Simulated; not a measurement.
# NbRu: one candidate structure

Where does NbRu go from the start given, TmNi type (Pnma, No. 62)?

Method: DFT PBE, scalar-relativistic, plane waves, PAW.

## Step 1: Starting point

The structure is orthorhombic, space group Pnma (No. 62). Conventional cell: a = 6.685 Å, b = 3.948 Å, c = 5.187 Å, α = 90.00°, β = 90.00°, γ = 90.00°. Around Nb (site symmetry m) lie 7 Ru at 2.73 to 2.79 Å. Ru (site symmetry m) is surrounded by 2 Ru at 2.45 Å and 7 Nb at 2.73 to 2.79 Å.

Coordinates:

```cif
data_structure
_symmetry_space_group_name_H-M 'Pnma'
_symmetry_Int_Tables_number 62
_cell_length_a 6.6855
_cell_length_b 3.9479
_cell_length_c 5.1870
_cell_angle_alpha 90.000
_cell_angle_beta 90.000
_cell_angle_gamma 90.000
_cell_volume 136.90
loop_
_atom_site_label
_atom_site_type_symbol
_atom_site_symmetry_multiplicity
_atom_site_Wyckoff_symbol
_atom_site_fract_x
_atom_site_fract_y
_atom_site_fract_z
_atom_site_occupancy
Nb1 Nb 4 c 0.17700 0.25000 0.13400 1
Ru1 Ru 4 c 0.04000 0.25000 0.63000 1
```

## Step 2: Probe: one point at the start

Contents of input.yaml:

```yaml
crystal:
  lattice:
    - [6.6854868257, 0.0, 0.0]
    - [0.0, 3.9478952376, 0.0]
    - [0.0, 0.0, 5.1870156406]
  atoms:
    - { symbol: Nb, position: [0.177, 0.25, 0.134] }
    - { symbol: Nb, position: [0.323, 0.75, 0.634] }
    - { symbol: Nb, position: [0.677, 0.25, 0.366] }
    - { symbol: Nb, position: [0.823, 0.75, 0.866] }
    - { symbol: Ru, position: [0.04, 0.25, 0.63] }
    - { symbol: Ru, position: [0.46, 0.75, 0.13] }
    - { symbol: Ru, position: [0.54, 0.25, 0.87] }
    - { symbol: Ru, position: [0.96, 0.75, 0.37] }
basis:
  ecutwfc: 420
kpoints:
  mp_grid: { grid: [4, 4, 4] }
hamiltonian:
  xc: pbe
scf:
  occupations: { method: gaussian, width: 0.1 }
  lower_state_search: "off"
output:
  forces: true
  stress: true
  eigenvalues: true
```

The run is started by

```
> dft run input.yaml --threads 1 --pin off --max-ram 2560MiB --backend cpu --events-out ev --progress --plain --runs-dir out
```

Output, cut to the lines that bear on the results:

```text
[...]
SCF converged after 7 iterations
Free energy (F): -41722.954753 eV
[...]
E sigma→0 (E₀):  -41722.930931 eV
Entropy (-TS):   -0.047644 eV (-5.956 meV/atom)
Fermi energy:    18.625457 eV
[...]
--- Forces (eV/Å), atoms counted from 1 ---
  atom   1  Nb    -0.33465888     0.00000000    -0.56405496
  atom   2  Nb     0.33465888    -0.00000000    -0.56405496
  atom   3  Nb    -0.33465888     0.00000000     0.56405496
  atom   4  Nb     0.33465888    -0.00000000     0.56405496
  atom   5  Ru     0.51932615     0.00000000     1.82655886
  atom   6  Ru    -0.51932615     0.00000000     1.82655886
  atom   7  Ru     0.51932615     0.00000000    -1.82655886
  atom   8  Ru    -0.51932615     0.00000000    -1.82655886
[...]
--- Stress (GPa, compression-positive) ---
       -3.062711       0.000000       0.000000
        0.000000       7.365147       0.000000
        0.000000       0.000000      -1.720599
  P = ⅓ Tr σ = 0.8606 GPa (8.606 kbar)
--- Band table (eV; the first three rows and the last of 27) ---
[...]
```

Run time: 14 s. Hardware: 1 thread of Arm Neoverse V1, shared host; peak memory 0.49 GiB.

From the probe: pressure 0.9 GPa, largest force 1.90 eV/Å, gap on this mesh none (metal). With stress or forces this large, a rough relaxation on a coarse mesh goes ahead of the careful one.

(Part 1 of 3 ends here.)
